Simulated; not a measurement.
# A bilayer with Te₂W on ZrSe₂, the upper one turned by 180 degrees about the normal: two sheets slid over each other, part 2 of 2

How does the energy of a bilayer with Te₂W on ZrSe₂, the upper one turned by 180 degrees about the normal (6 atoms in the cell) change over two coordinates at once? A grid of runs gives the map.

DFT PBE+D3(BJ), scalar-relativistic, plane waves, PAW. Earlier steps stand in the parts before.

### Step 10. Grid point (0/6, 3/6) of the map's two axes

Contents of input.yaml:

```yaml
crystal:
  lattice:
    - [3.5870744074, 0.0, 0.0]
    - [-1.7935372037, 3.106497562, 0.0]
    - [0.0, 0.0, 24.5340948304]
  atoms:
    - { symbol: Zr, position: [0.0, 0.0, 0.253287519] }
    - { symbol: Se, position: [0.3333333333, 0.6666666667, 0.3231150214] }
    - { symbol: Se, position: [0.3333333333, 0.6666666667, 0.1834182199] }
    - { symbol: W, position: [0.6666666667, 1.8333333333, 0.5327392614] }
    - { symbol: Te, position: [0.3333333333, 1.1666666667, 0.6058820164] }
    - { symbol: Te, position: [0.3333333333, 1.1666666667, 0.4595839624] }
basis:
  ecutwfc: 420
kpoints:
  mp_grid: { grid: [9, 9, 1] }
hamiltonian:
  xc: pbe
  pseudopotentials: { kind: paw, paw: { folder: soft_1 } }
  dispersion: d3bj
scf:
  occupations: { method: gaussian, width: 0.05 }
output:
  forces: true
  eigenvalues: true
relax:
  adjacent_minimum: "off"
  f_tol: 0.003
  max_steps: 20
  constraints: [{ site: 2 }, { sites: [0, 1, 3, 4, 5], fix: xy }]
efield:
  axis: 3
  dipole_correction: true
  ramp_width: 0.04
```

Command:

```console
$ dft run input.yaml --threads 1 --pin off --max-ram 3072MiB --backend cpu --events-out ev --progress --plain --runs-dir out
```

The program printed, cut to the lines that bear on the results:

```text
[...]
relax step   5: F+E_penalty+E_count = -39474.16522433 eV  Δ(F+E_penalty+E_count) = -5.093e-5 eV  max|allowed force component| = 2.503e-3 eV/Å  Δτ_max = 0.0135 Å  (8 SCF iters, accepted)
SCF converged after 8 iterations
Free energy (F): -39474.165224 eV
[...]
E sigma→0 (E₀):  -39474.163916 eV
Entropy (-TS):   -0.002616 eV (-0.436 meV/atom)
Fermi energy:    3.628714 eV
Dipole field:    D = 0.032066 V/Å  (p = 0.048447 e·Å, saw-weighted, corrected)
Work function:   Φ+ = 4.7561 eV   Φ− = 5.5428 eV
Levels:          The Fermi level and band energies are counted from a zero that moves with the ramp; work functions are not
[...]
--- Forces (eV/Å), atoms counted from 1 ---
  atom   1  Zr    -0.03338181    -0.01927300    -0.00227502
  atom   2  Se     0.02405892     0.01389042     0.00012403
  atom   3  Se     0.00601511     0.00347282     0.00183087
  atom   4  W     -0.00405118    -0.00233895    -0.00107007
  atom   5  Te     0.00716251     0.00413528     0.00250339
  atom   6  Te     0.00019616     0.00011325    -0.00110667
[...]
--- Band table (eV; the first three rows and the last of 25) ---
[...]
--- Relaxed structure (5 steps of the walk, 5 accepted, 0 SCFs on fresh bases) ---
  F+E_penalty+E_count = -39474.16522433 eV   max|allowed force component| = 2.503e-3 eV/Å
  atoms:
    - { symbol: Zr, position: [0.0, 0.0, 0.2532358574076685] }
    - { symbol: Se, position: [0.3333333333, 0.6666666666500002, 0.3231088841841531] }
    - { symbol: Se, position: [0.3333333333, 0.6666666666500002, 0.18341821990000004] }
    - { symbol: W, position: [0.6666666666999999, 1.8333333333500004, 0.5250196022166949] }
    - { symbol: Te, position: [0.3333333332999999, 1.1666666666500003, 0.598166876269215] }
    - { symbol: Te, position: [0.3333333332999999, 1.1666666666500003, 0.45186550156693556] }
```

Wall time 3.7 min (1 thread of Arm Neoverse V1, shared host); peak memory 0.67 GiB.

### Step 11. Point (2/6, 1/6) of the map's two axes

Changes to input.yaml since step 10:

```diff
@@ -9,5 +9,5 @@
     - { symbol: Se, position: [0.3333333333, 0.6666666667, 0.1834182199] }
-    - { symbol: W, position: [0.6666666667, 1.8333333333, 0.5327392614] }
-    - { symbol: Te, position: [0.3333333333, 1.1666666667, 0.6058820164] }
-    - { symbol: Te, position: [0.3333333333, 1.1666666667, 0.4595839624] }
+    - { symbol: W, position: [1.0, 1.5, 0.5327392614] }
+    - { symbol: Te, position: [0.6666666667, 0.8333333333, 0.6058820164] }
+    - { symbol: Te, position: [0.6666666667, 0.8333333333, 0.4595839624] }
 basis:
@@ -25,2 +25,6 @@
   eigenvalues: true
+  write_density: true
+  write_potential: true
+  elf: true
+  volumetric_format: npy
 relax:
```

Command:

```console
$ dft run input.yaml --threads 1 --pin off --max-ram 3072MiB --backend cpu --events-out ev --progress --plain --runs-dir out
```

The program printed, cut to the lines that bear on the results:

```text
[...]
relax step   6: F+E_penalty+E_count = -39474.11088441 eV  Δ(F+E_penalty+E_count) = -2.084e-8 eV  max|allowed force component| = 1.238e-3 eV/Å  Δτ_max = 0.0000 Å  (3 SCF iters, accepted)
WARN: The output density's exchange-correlation potential varies sharply where the density is thin. Do not read a vacuum level from v_tot or v_xc, or from such a field of the output density. On a cell that repeats whose density bears no net charge and no dipole along the vacuum's axis use [...]
SCF converged after 3 iterations
Free energy (F): -39474.110884 eV
[...]
E sigma→0 (E₀):  -39474.109668 eV
Entropy (-TS):   -0.002433 eV (-0.405 meV/atom)
Fermi energy:    3.623876 eV
Dipole field:    D = 0.032460 V/Å  (p = 0.049043 e·Å, saw-weighted, corrected)
Work function:   Φ+ = 4.7515 eV   Φ− = 5.5479 eV
Levels:          The Fermi level and band energies are counted from a zero that moves with the ramp; work functions are not
[...]
--- Forces (eV/Å), atoms counted from 1 ---
  atom   1  Zr     0.00535758     0.00309320    -0.00018003
  atom   2  Se    -0.10551666    -0.06092007     0.00075966
  atom   3  Se     0.02087222     0.01205058    -0.00082665
  atom   4  W      0.02389128     0.01379364     0.00000701
  atom   5  Te    -0.00429717    -0.00248097     0.00123796
  atom   6  Te     0.05969343     0.03446402    -0.00098427
[...]
--- Band table (eV; the first three rows and the last of 25) ---
[...]
--- Relaxed structure (6 steps of the walk, 5 accepted, 0 SCFs on fresh bases) ---
  F+E_penalty+E_count = -39474.11088441 eV   max|allowed force component| = 1.238e-3 eV/Å
  atoms:
    - { symbol: Zr, position: [0.0, 0.0, 0.2532673881169205] }
    - { symbol: Se, position: [0.3333333333, 0.6666666666500002, 0.3231127187606029] }
    - { symbol: Se, position: [0.3333333333, 0.6666666666500002, 0.18341821990000004] }
    - { symbol: W, position: [0.9999999999999999, 1.5, 0.5360820678507277] }
    - { symbol: Te, position: [0.6666666666999999, 0.83333333335, 0.6092118458247262] }
    - { symbol: Te, position: [0.6666666666999999, 0.83333333335, 0.46290409571571267] }
```

Wall time 5 min (1 thread of Arm Neoverse V1, shared host); peak memory 0.67 GiB.

The maps below are laid out on this run's own conventional cell (a, b, c = 6.213, 3.587, 24.534 Å).

Density in a lattice plane of the grid's cell (edges 6.21 and 24.53 Å, at 0.000 of the third edge), which holds Zr and Se and W and Te.

Values in e/Å³, 12 rows by 6 columns:
```
 0.00  0.00  0.01  0.00  0.00  0.00
 0.05  0.38 11.31  0.34  0.03  0.07
 3.58  0.49  0.22  0.12  0.06  0.46
 0.06  0.45 30.06  0.41  0.04  0.09
 0.12  0.44  0.12  0.02  0.03  0.02
 0.28  0.70  0.47  1.09  0.22  0.08
 0.36  3.34  0.51  0.39  0.18  0.08
 0.06  0.20  0.06  0.01  0.02  0.01
 0.00  0.00  0.00  0.00  0.00  0.00
 0.00  0.00  0.00  0.00  0.00  0.00
 0.00  0.00  0.00  0.00  0.00  0.00
 0.00  0.00  0.01  0.00  0.00  0.00
```
Columns run along the first of these edges and rows up along the second, over one cell in 6 and 12 even steps from the bottom left corner. Atoms in the plane (fractional): Zr at (0.00, 0.75), Se at (0.33, 0.68), Se at (0.33, 0.82), W at (0.50, 0.46), Te at (0.17, 0.39), Te at (0.17, 0.54).

ELF in the same plane.

Ten even steps from '0' (0.00) to '9' (0.86):
```
000000
015100
089800
083801
122213
186801
089800
351000
606110
646411
432523
506220
878000
272000
000000
000000
000000
000000
000000
000000
```
Columns run along the first of these edges and rows up along the second, over one cell in 6 and 20 even steps from the bottom left corner. Atoms in the plane (fractional): Zr at (0.00, 0.75), Se at (0.33, 0.68), Se at (0.33, 0.82), W at (0.50, 0.46), Te at (0.17, 0.39), Te at (0.17, 0.54).

Both are smooth fields of the valence electrons: close to the nuclei they are not physical.

Maxima of ELF outside the ion cores: 0.87 beside Te, off the lines to its neighbours, 1.5 Å from Te; 0.87 beside Se, off the lines to its neighbours, 0.9 Å from Se; 0.81 on the Se–Zr line, 0.9 Å from Se.

### Step 12. Grid point (3/6, 2/6) of the map's two axes

Changes to input.yaml since step 11:

```diff
@@ -9,5 +9,5 @@
     - { symbol: Se, position: [0.3333333333, 0.6666666667, 0.1834182199] }
-    - { symbol: W, position: [1.0, 1.5, 0.5327392614] }
-    - { symbol: Te, position: [0.6666666667, 0.8333333333, 0.6058820164] }
-    - { symbol: Te, position: [0.6666666667, 0.8333333333, 0.4595839624] }
+    - { symbol: W, position: [1.1666666667, 1.6666666667, 0.5327392614] }
+    - { symbol: Te, position: [0.8333333333, 1.0, 0.6058820164] }
+    - { symbol: Te, position: [0.8333333333, 1.0, 0.4595839624] }
 basis:
@@ -25,6 +25,2 @@
   eigenvalues: true
-  write_density: true
-  write_potential: true
-  elf: true
-  volumetric_format: npy
 relax:
```

Command:

```console
$ dft run input.yaml --threads 1 --pin off --max-ram 3072MiB --backend cpu --events-out ev --progress --plain --runs-dir out
```

The program printed, cut to the lines that bear on the results:

```text
Warning: RAYON_NUM_THREADS=1 ignored (pool sized by the plan → 1); use --threads N
[...]
[... 6 set-up lines as earlier in the session ...]
[...]
Crystal: 6 atoms, lattice volume = 273.389 Å³
Basis set: ecut = 420 eV, 5271 PW (Γ), exchange–correlation on 48×48×360 points (8 copies of the dense FFT grid, shifted against one another)
Bands: 54, of which v1, the nominal top of the filled ones, is band 45 counted from 1 (44 counted from 0)
[... 2 set-up lines as earlier in the session ...]
[...]
--- Forces (eV/Å), atoms counted from 1 ---
  atom   1  Zr     0.02363158    -0.00625314    -0.00230059
  atom   2  Se    -0.10531577    -0.04815926     0.00013626
  atom   3  Se     0.01339002     0.01214307     0.00193547
  atom   4  W      0.02122211     0.01036826     0.00023154
  atom   5  Te    -0.00720607    -0.00026944     0.00092759
  atom   6  Te     0.05427856     0.03217075    -0.00090545
[...]
--- Band table (eV; the first three rows and the last of 41) ---
[...]
--- Relaxed structure (5 steps of the walk, 5 accepted, 0 SCFs on fresh bases) ---
  F+E_penalty+E_count = -39474.16321727 eV   max|allowed force component| = 2.301e-3 eV/Å
  atoms:
    - { symbol: Zr, position: [0.0, 0.0, 0.2531501098057703] }
    - { symbol: Se, position: [0.3333333333, 0.6666666667, 0.32307193332529255] }
    - { symbol: Se, position: [0.3333333333, 0.6666666667, 0.18341821990000004] }
    - { symbol: W, position: [1.1666666667, 1.6666666667, 0.5260114207458143] }
    - { symbol: Te, position: [0.8333333332999999, 1.0, 0.5991438798204529] }
    - { symbol: Te, position: [0.8333333332999999, 1.0, 0.45278906024483856] }
```

Wall time 6.3 min (1 thread of Arm Neoverse V1, shared host); peak memory 0.75 GiB.

Relaxation path:

| step | energy from step 1 (eV/cell) | largest force component (eV/Å) |
| --- | --- | --- |
| 1 | 0.0000 | 0.0862 |
| 2 | 0.0000 | 0.2763 |
| 3 | -0.0067 | 0.0377 |
| 4 | -0.0070 | 0.0065 |
| 5 | -0.0070 | 0.0023 |

Step 1 is the start.

### Step 13. The map

10 points were computed, 26 more follow by symmetry. Energies in meV/Å², from the lowest computed point:

```csv
"slide of the upper layer along the second cell vector, from Te6 above Se2 ↓, slide of the upper layer along the first cell vector, from Te6 above Se2 →",0/6,1/6,2/6,3/6,4/6,5/6
5/6,10.7,7.9,2.9,2.9,7.9,10.7
4/6,6.6,2.9,0.0,2.9,6.6,7.9
3/6,3.0,2.9,2.9,3.0,3.2,3.2
2/6,6.6,7.9,6.6,3.2,1.0,3.2
1/6,10.7,10.7,7.9,3.2,3.2,7.9
0/6,12.0,10.7,6.6,3.0,6.6,10.7
```

On the same grid, layer distance (Å):

| slide of the upper layer along the second cell vector, from Te6 above Se2 ↓, slide of the upper layer along the first cell vector, from Te6 above Se2 → | 0/6 | 1/6 | 2/6 | 3/6 | 4/6 | 5/6 |
| --- | --- | --- | --- | --- | --- | --- |
| 5/6 | 3.61 | 3.42 | 3.14 | 3.14 | 3.42 | 3.61 |
| 4/6 | 3.35 | 3.14 | 2.98 | 3.14 | 3.35 | 3.43 |
| 3/6 | 3.16 | 3.14 | 3.14 | 3.16 | 3.18 | 3.18 |
| 2/6 | 3.35 | 3.42 | 3.35 | 3.18 | 3.09 | 3.18 |
| 1/6 | 3.61 | 3.61 | 3.43 | 3.18 | 3.18 | 3.43 |
| 0/6 | 3.70 | 3.61 | 3.35 | 3.16 | 3.35 | 3.61 |

Energy (meV/Å²) at eleven even steps along the easiest path on the interpolated surface, from (2/6, 4/6) of the map's two axes: 0.0, 0.3, 1.1, 2.1, 2.7, 3.0, 3.0, 2.6, 1.9, 1.3, 1.0.

### Step 14. Results

What follows sums up all 2 parts.

```
                                                                      quantity                                                                                                           value
                                                                  lowest point                                                                                (2/6, 4/6) of the map's two axes
                                                        highest computed point                                                  (0/6, 0/6) of the map's two axes, 12.0 meV/Å² above the lowest
                                     lowest point against the two layers apart                                                                                                       -0.404 eV
                                                            layer distance (Å)  2.98 at (2/6, 4/6) of the map's two axes to 3.70 at (0/6, 0/6) of the map's two axes; 2.98 at the lowest point
                                                           time for all points                                                                                 45 min on 1 thread, shared host
step 6, run with spin_polarized true, initial_magnetization 7 (against step 5)                                                                                                       converged
```

In words: The lowest computed point is at (2/6, 4/6) of the map's two axes. There is a further well near (4/6, 2/6) of the map's two axes (1.0 meV/Å² above the lowest at that grid point). The highest computed point, (0/6, 0/6) of the map's two axes, lies 12.0 meV/Å² above the lowest. On the interpolated surface the easiest way out of the lowest well to the well at (4/6, 2/6) of the map's two axes passes a barrier of about 3 meV/Å². The runs treat Te, W without spin-orbit coupling.
